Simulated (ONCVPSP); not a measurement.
**Phosphorus: generating and testing an ONCV potential**

Do these settings give a usable potential? It is generated, then checked for transferability, scattering, ghosts and hardness.

Method: ONCVPSP 4.0.1.1 (patched build), PBE, scalar-relativistic.

**1. The atom and the settings**

Typed settings, in words:

| Item | Value |
| --- | --- |
| element | phosphorus (P, Z = 15) |
| type | optimised norm-conserving Vanderbilt (ONCV) |
| frozen core | [Ne] |
| valence charge | 5 |
| reference configuration | 3s2 3p1 (charge +2) |
| partial waves | 3s: rc 1.35 bohr, ncon 5, nbas 9, qcut 6.2 1/bohr, 2 projectors, debl 2.6 Ha; 3p: rc 1.35 bohr, ncon 4, nbas 8, qcut 5.4 1/bohr, 2 projectors, debl 0.6 Ha; d scattering state at 0.28 Ha: rc 1.10 bohr, ncon 3, nbas 7, qcut 8.5 1/bohr, 2 projectors, debl 0.8 Ha |
| local potential | polynomial inside 0.80 bohr (lpopt 5, dvloc0 4 Ha) |
| core correction | not asked for |

The outer shells as boxes (Hund's rule for the drawing; the calculation is spin-unpolarised):

```
[Ne] core
3s [↑↓]
3p [↑ ][  ][  ]
```

**2. The generation run**

File P.dat:

```
# ATOM AND REFERENCE CONFIGURATION
# atsym  z   nc   nv     iexc    psfile
  P 15.00    3    2        4      upf
#
#   n    l    f
    1    0    2.00
    2    0    2.00
    2    1    6.00
    3    0    2.00
    3    1    1.00
#
# PSEUDOPOTENTIAL AND OPTIMIZATION
# lmax
    2
#
#   l,   rc,      ep,       ncon, nbas, qcut
    0    1.35    0.00    5    9    6.20
    1    1.35    0.00    4    8    5.40
    2    1.10    0.28    3    7    8.50
#
# LOCAL POTENTIAL
# lloc, lpopt,  rc(5),   dvloc0
    4    5    0.80    4.00
#
# VANDERBILT-KLEINMAN-BYLANDER PROJECTORs
# l, nproj, debl
    0    2    2.60
    1    2    0.60
    2    2    0.80
#
# MODEL CORE CHARGE
# icmod, fcfact, rcfact
    0    0.00    0.00
#
# LOG DERIVATIVE ANALYSIS
# epsh1, epsh2, depsh
   -3.00    5.00    0.02
#
# OUTPUT GRID
# rlmax, drl
    6.00    0.01
#
# TEST CONFIGURATIONS
# ncnf
    4
# nvcnf
#   n    l    f
    2
    3    0    2.00
    3    1    3.00
#
    2
    3    0    2.00
    3    1    2.00
#
    2
    3    0    2.00
    3    1    0.00
#
    2
    3    0    0.00
    3    1    5.00
#
```

Started as:

```bash
$ oncvpsp.x < P.dat > P.out
```

Output in P.out (without the consistency checks and plot data):

```text
ONCVPSP  (Optimized Norm-Conservinng Vanderbilt PSeudopotential)
scalar-relativistic version 4.0.1.1, modified

#   n    l    f        energy (Ha)
    1    0    2.00    -7.7481501E+01
    2    0    2.00    -7.2589583E+00
    2    1    6.00    -5.4421928E+00
    3    0    2.00    -1.2478734E+00
    3    1    1.00    -8.9209700E-01

Reference configufation results
  iterations    25
  all-electron total energy (Ha)   -3.40840950D+02

Begin loop to  construct optimized pseudo wave functions
and semi-local pseudopoentials for all angular momenta

   Wellstate for l =  0  n =  5
     eigenvalue =   1.3521
     asymptotic potential =   1.8521
     half-point radius =  3.1981

Calculating optimized projector #   1

 for l=   0

    Fraction of norm inside rc  0.275062
    Optimizing pswf for qcut=   6.19 a_B^-1,  ecut=  19.13 Ha
    Residual kinetic energy error=  1.17D-03 Ha

    Energy error per electron        Cutoff
         Ha          eV             Ha
         0.01000     0.27211        6.99
         0.00100     0.02721       20.82
         0.00010     0.00272      111.84
         0.00001     0.00027      129.91

Calculating optimized projector #   2

 for l=   0

    Fraction of norm inside rc  0.064221
    Optimizing pswf for qcut=   6.19 a_B^-1,  ecut=  19.13 Ha
    Residual kinetic energy error=  1.14D-03 Ha

    Energy error per electron        Cutoff
         Ha          eV             Ha
         0.01000     0.27211       11.96
         0.00100     0.02721       19.75
         0.00010     0.00272      121.37
         0.00001     0.00027      160.16

WARNING wellstate: negative energy specified for n= 4 l=  1
WARNING scattering state with energy  0.25000000
WARNING will be used for the first projector

   Wellstate for l =  1  n =  4
     eigenvalue =   0.2500
     asymptotic potential =   0.7500
     half-point radius =  2.8517

Calculating optimized projector #   1

 for l=   1

    Fraction of norm inside rc  0.199102
    Optimizing pswf for qcut=   5.41 a_B^-1,  ecut=  14.65 Ha
    Residual kinetic energy error=  5.19D-04 Ha

    Energy error per electron        Cutoff
         Ha          eV             Ha
         0.01000     0.27211        3.45
         0.00100     0.02721        6.00
         0.00010     0.00272       95.69
         0.00001     0.00027      116.92

Calculating optimized projector #   2

 for l=   1

    Fraction of norm inside rc  0.092904
    Optimizing pswf for qcut=   5.41 a_B^-1,  ecut=  14.65 Ha
    Residual kinetic energy error=  5.68D-03 Ha

    Energy error per electron        Cutoff
         Ha          eV             Ha
         0.01000     0.27211        4.64
         0.00100     0.02721       53.68
         0.00010     0.00272      139.60
         0.00001     0.00027      158.63

   Wellstate for l =  2  n =  4
     eigenvalue =   0.2800
     asymptotic potential =   0.7800
     half-point radius =  3.9811

   Wellstate for l =  2  n =  4
     eigenvalue =   1.0800
     asymptotic potential =   1.5800
     half-point radius =  2.5194

Calculating optimized projector #   1

 for l=   2

    Fraction of norm inside rc  0.064114
    Optimizing pswf for qcut=   8.49 a_B^-1,  ecut=  36.05 Ha
    Residual kinetic energy error=  1.80D-04 Ha

    Energy error per electron        Cutoff
         Ha          eV             Ha
         0.01000     0.27211       18.72
         0.00100     0.02721       29.12
         0.00010     0.00272       40.75
         0.00001     0.00027      152.22

Calculating optimized projector #   2

 for l=   2

    Fraction of norm inside rc  0.096293
    Optimizing pswf for qcut=   8.49 a_B^-1,  ecut=  36.05 Ha
    Residual kinetic energy error=  4.20D-04 Ha

    Energy error per electron        Cutoff
         Ha          eV             Ha
         0.01000     0.27211       23.05
         0.00100     0.02721       32.75
         0.00010     0.00272       54.03
         0.00001     0.00027      195.68

Construct Vanderbilt / Kleinmman-Bylander projectors

B matrix Hermiticity error, ll=   0
   1   2   -1.1876E-04

  Orthonormal projector coefficients -1.2260E+01  4.8541E+00

B matrix Hermiticity error, ll=   1
   1   2    4.4288E-05

  Orthonormal projector coefficients  8.4449E+01  2.7513E+00

B matrix Hermiticity error, ll=   2
   1   2   -1.6609E-05

  Orthonormal projector coefficients -1.3357E+01 -1.9733E+00

Pseudoatom total energy   -5.344602

Diagnostic tests using Vanderbilt-Kleinman-Bylander pseudopotentials
  1 or more projectors used as specified by nproj input data

   l    rcore       rmatch      e in        delta e   norm test  slope test

   0   1.3542428   1.3953606  -1.2478734  -0.0000023   1.0000594   1.0000318
run_diag: lschvkbbe ERROR   2   1   0  60  1.35212658E+00  1.16691392E+00
   0   1.3542428   1.3953606   1.3521266  -0.1852127   0.0901559   0.1066048

   1   1.3542428   1.3953606  -0.8920970   0.0000058   1.0000355   1.0000260
   1   1.3542428   1.3953606   0.2500000   0.0000203   1.0001482   1.0001482

   2   1.1050074   1.1385578   0.2800000  -0.0002644   1.0001161   1.0001161
   2   1.1050074   1.1385578   1.0800000  -0.0002557   1.0001412   1.0001412

 Testing for bound ghosts
   n   l    E NL Schr. Eq   E Basis Diag.   E Cutoff

       0                       -6.611284    188.87  WARNING - GHOST(-)
   1   0       -1.247876       -1.237327    188.87

   2   1       -0.892091       -0.864931    163.60

   3   2       -0.441313       -0.218899    209.81

 Testing for highly-localized positive-energy ghosts
       l    <radius>/rc     E Basis Diag.   E Cutoff

       1        0.981553       25.331496    163.60  WARNING - GHOST(+)

       1        0.702471       55.765104    163.60  WARNING - GHOST(+)

       1        0.599484       96.908183    163.60  WARNING - GHOST(+)

       1        0.660591      176.830925    163.60  WARNING - GHOST(+)

Test configuration 0

   n   l     f        eae           eps        diff
   1   0  2.0000  -77.48150135
   2   0  2.0000   -7.25895834
   2   1  6.0000   -5.44219278
   3   0  2.0000   -1.24787342   -1.24787577   -2.35D-06
   3   1  1.0000   -0.89209700   -0.89209117    5.83D-06

    Total energies and differences
      AE_ref= -3.40840950D+02  AE_tst= -3.40840950D+02  dif=  0.00D+00
      PS_ref= -5.34460243D+00  PS_tst= -5.34460243D+00  dif= -2.66D-15
      PSP excitation error=  2.66D-15

Test configuration 1

   n   l     f        eae           eps        diff
   1   0  2.0000  -76.59189075
   2   0  2.0000   -6.39406272
   2   1  6.0000   -4.57504848
   3   0  2.0000   -0.51336413   -0.51333530    2.88D-05
   3   1  3.0000   -0.20237180   -0.20226086    1.11D-04

    Total energies and differences
      AE_ref= -3.40840950D+02  AE_tst= -3.41902143D+02  dif= -1.06D+00
      PS_ref= -5.34460243D+00  PS_tst= -6.40583588D+00  dif= -1.06D+00
      PSP excitation error=  4.03D-05

Test configuration 2

   n   l     f        eae           eps        diff
   1   0  2.0000  -76.99054902
   2   0  2.0000   -6.78485345
   2   1  6.0000   -4.96658816
   3   0  2.0000   -0.85579034   -0.85588046   -9.01D-05
   3   1  2.0000   -0.52239719   -0.52240937   -1.22D-05

    Total energies and differences
      AE_ref= -3.40840950D+02  AE_tst= -3.41544589D+02  dif= -7.04D-01
      PS_ref= -5.34460243D+00  PS_tst= -6.04831461D+00  dif= -7.04D-01
      PSP excitation error=  7.27D-05

Test configuration 3

   n   l     f        eae           eps        diff
   1   0  2.0000  -78.05541584
   2   0  2.0000   -7.80532563
   2   1  6.0000   -5.99094681
   3   0  2.0000   -1.67625132   -1.67510443    1.15D-03

    Total energies and differences
      AE_ref= -3.40840950D+02  AE_tst= -3.39748055D+02  dif=  1.09D+00
      PS_ref= -5.34460243D+00  PS_tst= -4.25198314D+00  dif=  1.09D+00
      PSP excitation error=  2.75D-04

Test configuration 4

   n   l     f        eae           eps        diff
   1   0  2.0000  -76.70440325
   2   0  2.0000   -6.50373138
   2   1  6.0000   -4.68380435
   3   1  5.0000   -0.24225487   -0.24212394    1.31D-04

    Total energies and differences
      AE_ref= -3.40840950D+02  AE_tst= -3.41270039D+02  dif= -4.29D-01
      PS_ref= -5.34460243D+00  PS_tst= -5.77358080D+00  dif= -4.29D-01
      PSP excitation error= -1.11D-04
```

Wall time 4.8 s (1 thread of Neoverse-N1, shared host).

The projector energies used in the p channel were -0.892, 0.250 Ha; the program set a typed value aside.

Partial waves on a coarse radial grid (AE all-electron, PS pseudo):

```tsv
r (bohr)	3s AE	3s PS	3p AE	3p PS
0.068	0.2053	0.0188	-0.0926	0.0030
0.135	0.0109	0.0397	-0.2270	0.0120
0.202	-0.2101	0.0637	-0.3203	0.0276
0.270	-0.3561	0.0907	-0.3583	0.0500
0.338	-0.4097	0.1196	-0.3458	0.0786
0.405	-0.3883	0.1504	-0.2969	0.1114
0.473	-0.3135	0.1861	-0.2222	0.1484
0.540	-0.2072	0.2274	-0.1339	0.1881
0.608	-0.0822	0.2756	-0.0370	0.2319
0.675	0.0467	0.3272	0.0602	0.2785
0.742	0.1734	0.3804	0.1554	0.3276
0.810	0.2943	0.4345	0.2472	0.3781
0.878	0.4044	0.4892	0.3325	0.4271
0.945	0.5004	0.5450	0.4091	0.4727
1.013	0.5845	0.6034	0.4788	0.5165
1.080	0.6543	0.6605	0.5395	0.5584
1.148	0.7125	0.7138	0.5931	0.6002
1.215	0.7581	0.7582	0.6383	0.6399
1.283	0.7933	0.7932	0.6767	0.6768
1.350	0.8176	0.8176	0.7072	0.7072
1.418	0.8330	0.8329	0.7314	0.7314
1.485	0.8398	0.8398	0.7490	0.7489
1.553	0.8394	0.8393	0.7608	0.7608
1.620	0.8325	0.8325	0.7671	0.7670
1.688	0.8201	0.8201	0.7686	0.7686
1.755	0.8032	0.8032	0.7658	0.7657
```

**3. Transferability, from the output's test configurations**

Excitation and ionisation energies from 3s2 3p1, with the error of the potential.

```csv
valence configuration,charge,ΔE all-electron (eV),error AE − PS (meV)
3s2 3p3,0,-28.877,+1.1
3s2 3p2,+1,-19.147,+2.0
3s2 3p0,+3,29.739,+7.5
3s0 3p5,0,-11.676,-3.0
```

**4. Scattering by logarithmic derivatives**

Taken from the files of the generation run. The phase is arctan(r·R′/R) of the radial function R, unwrapped, with energies in Ha. A pole is an energy at which the radial function vanishes at the test radius. The pseudo phase is shifted by a multiple of π to meet the all-electron one at the reference energy. Levels narrower than the energy grid can be missing from the poles. The last column is the largest difference on the grid between −0.5 and +0.5 Ha.

| channel | radius (bohr) | reference (Ha) | poles AE | poles PS | window around the reference with phases within 0.05 rad (Ha) | largest difference near zero (rad) |
| --- | --- | --- | --- | --- | --- | --- |
| s | 1.37 | -1.25 | 3.39 | 3.40 | the whole range | 0.000 |
| p | 1.37 | -0.89 | 3.67 | 3.20 | below 3.5 | 0.000 |
| d | 1.12 | 0.28 | none | none | the whole range | 0.000 |

Phases (rad) along the scan:

```tsv
E (Ha)	d AE	d PS	s AE	s PS
-2.98	0.974	0.974	0.806	0.807
-2.54	0.902	0.902	0.601	0.602
-2.10	0.808	0.808	0.289	0.290
-1.66	0.681	0.681	-0.131	-0.131
-1.22	0.507	0.507	-0.550	-0.550
-0.78	0.273	0.272	-0.861	-0.861
-0.34	-0.024	-0.024	-1.066	-1.066
0.10	-0.346	-0.346	-1.202	-1.202
0.54	-0.637	-0.637	-1.296	-1.296
0.98	-0.865	-0.865	-1.365	-1.365
1.42	-1.033	-1.033	-1.419	-1.419
1.86	-1.157	-1.157	-1.462	-1.462
2.30	-1.251	-1.251	-1.498	-1.498
2.74	-1.324	-1.324	-1.530	-1.530
3.18	-1.383	-1.383	-1.558	-1.558
3.62	-1.431	-1.431	-1.584	-1.584
4.06	-1.473	-1.473	-1.609	-1.609
4.50	-1.510	-1.510	-1.635	-1.634
4.94	-1.543	-1.543	-1.661	-1.661
```

**5. Convergence and ghost test**

From the same output: the cutoffs (Ha) at which the residual kinetic energy of the hardest occupied pseudo-wave falls to 1 and 0.1 mHa per electron are 21 Ha and 112 Ha.

The program's own ghost test: GHOST(-) flagged for s at -179.9 eV; GHOST(+) flagged for p at 689.3 eV, p at 1517.4 eV, p at 2637.0 eV, p at 4811.8 eV.

Cutoff (Ha) at which the first wave of each channel reaches a given error (Ha per electron):

```tsv
error	s	p	d
1.0e-02	7.0	3.4	18.7
3.2e-03	9.3	4.2	24.3
1.0e-03	20.8	6.0	29.1
3.2e-04	89.3	36.9	33.7
1.0e-04	111.8	95.7	40.8
3.2e-05	122.2	108.0	101.8
1.0e-05	129.9	116.9	152.2
```

**6. Summary of results**

| quantity | value |
| --- | --- |
| cutoffs for 1 and 0.1 mHa per electron, occupied waves | 21 Ha and 112 Ha |
| bound ghosts | s at -179.90 eV |
| GHOST(+) flags | p at 689 eV, p at 1517 eV, p at 2637 eV (1 near or above the test basis's cutoff) |
| largest test error (AE − PS) | +7.5 meV, for 3s2 3p0 |
| largest phase difference near zero energy, channels read | 0.000 rad |
| projector energies reset by the program | p: -0.892, 0.250 Ha |

In words: It has a bound ghost (s), a state that the atom doesn't have, and that rules the file out. By total energies transferability is good: the largest error is 7.5 meV on 29.7 eV, for 3s2 3p0. Atomic tests can pass in spite of a ghost, since they solve only for the levels asked. By its cutoff, 21 Ha for the looser tolerance, it is of middling hardness. The tighter tolerance needs 112 Ha, and converged work needs a cutoff nearer that. At the looser tolerance the 3s wave is the slowest; 3p needs 6 Ha. That counts occupied waves only; other projectors can need more. Near zero energy the phases of the channels with partial waves agree within 0.001 rad. The program also flags highly localised states, GHOST(+) (p). These are tests on the free atom; a crystal test is still owed.
